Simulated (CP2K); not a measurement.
**Ge2H6 (digermane): PM3**

Aim: the vertical ionisation energy of Ge2H6 (digermane) at PM3, from 2 runs. 

The calculation is run with CP2K 2026.2.

## Step 1: The system as given

Ge2H6 has 8 atoms, charge 0, and is taken as a singlet. As SMILES, `[GeH3][GeH3]`. Geometry: relaxed at PBE0-D4/def2-TZVP.

Bond lengths: Ge1–Ge2 2.420 Å, Ge1–H3 1.537 Å, Ge1–H4 1.537 Å, Ge1–H5 1.537 Å, Ge2–H6 1.537 Å, Ge2–H7 1.537 Å, Ge2–H8 1.537 Å. Some angles: Ge1–Ge2–H6 110.3°, Ge1–Ge2–H7 110.3°, Ge1–Ge2–H8 110.3°, Ge2–Ge1–H3 110.3°, Ge2–Ge1–H4 110.3°, Ge2–Ge1–H5 110.3°, H6–Ge2–H7 108.6°, H6–Ge2–H8 108.6°, H7–Ge2–H8 108.6°, H3–Ge1–H4 108.6°.

## Step 2: The energy at PM3

Contents of mol.inp:

```
&GLOBAL
    PROJECT mol
    RUN_TYPE ENERGY
    PRINT_LEVEL MEDIUM
&END

&FORCE_EVAL
    METHOD QUICKSTEP
    &DFT
        ! Quickstep
        &QS
            METHOD PM3
            EPS_DEFAULT 1.0E-10
            &SE
                &COULOMB
                    CUTOFF [angstrom] 50
                    RC_RANGE [angstrom] 0
                &END
                &EXCHANGE
                    CUTOFF [angstrom] 50
                    RC_RANGE [angstrom] 0
                &END
            &END
        &END
        &POISSON
            PERIODIC NONE
            POISSON_SOLVER ANALYTIC
        &END
        &SCF
            SCF_GUESS ATOMIC
            EPS_SCF 1.0E-06
            MAX_SCF 100
            &DIAGONALIZATION
                ALGORITHM STANDARD
            &END
            &MIXING
                METHOD DIRECT_P_MIXING
                ALPHA 0.4
            &END
        &END
        ! extra output
        &PRINT
            &MOMENTS
                PERIODIC F
                REFERENCE COM
                MAX_MOMENT 1
            &END
            &MO ON
                ENERGIES T
                OCCUPATION_NUMBERS T
                NDIGITS 6
                &EACH
                    QS_SCF 0
                &END
                ADD_LAST NUMERIC
            &END
            &HIRSHFELD OFF
            &END
        &END
    &END
    &SUBSYS
        &CELL
            ABC 14.2 13.2 14.1
            PERIODIC NONE
        &END
        &COORD
            Ge    -0.569150     0.281910    -1.029950
            Ge     0.569150    -0.281910     1.029950
            H     -0.360530    -0.825230    -2.075830
            H     -2.077470     0.442320    -0.780090
            H     -0.023210     1.601970    -1.597890
            H      0.367430     0.829100     2.073090
            H      2.076310    -0.450460     0.778490
            H      0.017470    -1.597700     1.602230
        &END
        &TOPOLOGY
            &CENTER_COORDINATES
            &END
        &END
    &END
&END
```

Command:

```bash
$ OMP_NUM_THREADS=1 cp2k.psmp -i mol.inp > mol.out 2>&1
```

Output:

```text
CP2K| version string:                                       CP2K version 2026.2
[...]
 GLOBAL| Method name                                                        CP2K
[...]
 GLOBAL| Run type                                                         ENERGY
[...]
                             - Atoms:                                          8
[...]
                             - Spherical basis functions:                     14
[...]
 Number of electrons:                                                         14
[...]
     1 P_Mix/Diag. 0.40E+00    0.0     0.82167492        -7.1801068380 -7.18E+00
[...]
    14 DIIS/Diag.  0.81E-07    0.0     0.00000018        -9.7660488820 -1.11E-11
  *** SCF run converged in    14 steps ***
  Core-core repulsion energy [eV]:                            374.17125382624909
  Core Hamiltonian energy [eV]:                              -371.02968221687576
  Two-electron integral energy [eV]:                         -537.77855299979103
  Electronic energy [eV]:                                    -639.91895871677127
  Total energy [eV]:                                         -265.74770489052213
  Atomic reference energy [eV]:                               267.78943952429103
  Heat of formation [kcal/mol]:                                47.08352291249049
[...]
 SE_DIPOLE| Moment [Debye]          0.00000689      -0.00000892      -0.00000713
 SE_DIPOLE| Derivative [a.u.]       0.00000000       0.00000000       0.00000000
 ENERGY| Total FORCE_EVAL ( QS ) energy [hartree]             -9.766048882019392
[...]
```

Wall time 0.84 s (1 thread of Intel Xeon Platinum 8488C (Sapphire Rapids), shared host); peak memory 0.19 GiB.

## Step 3: The doublet cation, same level

Contents of run.inp:

```
&GLOBAL
  PROJECT_NAME run
  RUN_TYPE ENERGY
  PRINT_LEVEL MEDIUM
&END GLOBAL

&FORCE_EVAL
  METHOD QS
  &DFT
    CHARGE 1
    MULTIPLICITY 2
    UNRESTRICTED_KOHN_SHAM T
    &QS
      METHOD PM3
      EPS_DEFAULT 1.0E-10
      &SE
        &COULOMB
          CUTOFF [angstrom] 50
          RC_RANGE [angstrom] 0
        &END COULOMB
        &EXCHANGE
          CUTOFF [angstrom] 50
          RC_RANGE [angstrom] 0
        &END EXCHANGE
      &END SE
    &END QS
    &POISSON
      PERIODIC NONE
      POISSON_SOLVER ANALYTIC
    &END POISSON
    &SCF
      SCF_GUESS ATOMIC
      EPS_SCF 1.0E-06
      MAX_SCF 100
      &DIAGONALIZATION
        ALGORITHM STANDARD
      &END DIAGONALIZATION
      &MIXING
        METHOD DIRECT_P_MIXING
        ALPHA 0.4
      &END MIXING
    &END SCF
    &PRINT
      &MOMENTS
        PERIODIC F
        REFERENCE COM
        MAX_MOMENT 1
      &END MOMENTS
      &MO ON
        ENERGIES T
        OCCUPATION_NUMBERS T
        NDIGITS 6
        &EACH
          QS_SCF 0
        &END EACH
        ADD_LAST NUMERIC
      &END MO
      &HIRSHFELD OFF
      &END HIRSHFELD
    &END PRINT
  &END DFT
  &SUBSYS
    &CELL
      ABC 14.2 13.2 14.1
      PERIODIC NONE
    &END CELL
    &COORD
      Ge    -0.569150     0.281910    -1.029950
      Ge     0.569150    -0.281910     1.029950
      H     -0.360530    -0.825230    -2.075830
      H     -2.077470     0.442320    -0.780090
      H     -0.023210     1.601970    -1.597890
      H      0.367430     0.829100     2.073090
      H      2.076310    -0.450460     0.778490
      H      0.017470    -1.597700     1.602230
    &END COORD
    &TOPOLOGY
      &CENTER_COORDINATES
      &END CENTER_COORDINATES
    &END TOPOLOGY
  &END SUBSYS
&END FORCE_EVAL
```

Command:

```bash
$ OMP_NUM_THREADS=1 cp2k.psmp run.inp > run.out
```

Output:

```text
CP2K| version string:                                       CP2K version 2026.2
[...]
 GLOBAL| Method name                                                        CP2K
[...]
 GLOBAL| Run type                                                         ENERGY
[...]
                             - Atoms:                                          8
[...]
                             - Spherical basis functions:                     14
[...]
 Number of electrons:                                                          7
[...]
     1 P_Mix/Diag. 0.40E+00    0.0     0.41501080        -6.8792562021 -6.88E+00
[...]
    18 DIIS/Diag.  0.11E-06    0.0     0.00000015        -9.3778353913 -2.22E-12
  *** SCF run converged in    18 steps ***
  Core-core repulsion energy [eV]:                            374.17125382624909
  Core Hamiltonian energy [eV]:                              -343.83018533147316
  Two-electron integral energy [eV]:                         -571.04989414216834
  Electronic energy [eV]:                                    -629.35513240255727
  Total energy [eV]:                                         -255.18387857630819
  Atomic reference energy [eV]:                               267.78943952429103
  Heat of formation [kcal/mol]:                               290.69116422028259
[...]
 SE_DIPOLE| Moment [Debye]          0.00001202      -0.00001490      -0.00001293
 SE_DIPOLE| Derivative [a.u.]       0.00000000       0.00000000       0.00000000
 ENERGY| Total FORCE_EVAL ( QS ) energy [hartree]             -9.377835391301657
[...]
```

It took 0.89 s on 1 thread of Intel Xeon Platinum 8488C (Sapphire Rapids), shared host; peak memory 0.19 GiB.

## Step 4: What came out

At PM3:

| quantity | value |
| --- | --- |
| singlet Ge2H6: total energy | -9.76605 Eh |
| singlet Ge2H6: dipole moment | 0.00 D |
| singlet Ge2H6: HOMO energy | -10.88 eV |
| singlet Ge2H6: heat of formation | 47.1 kcal/mol |
| doublet cation: total energy | -9.37784 Eh |
| doublet cation: HOMO energy (highest over α and β) | -16.50 eV |
| doublet cation: heat of formation | 290.7 kcal/mol |
| vertical ionisation energy (to the doublet cation) | 10.564 eV |

Removing an electron at fixed nuclei costs 10.56 eV (1019 kJ/mol).
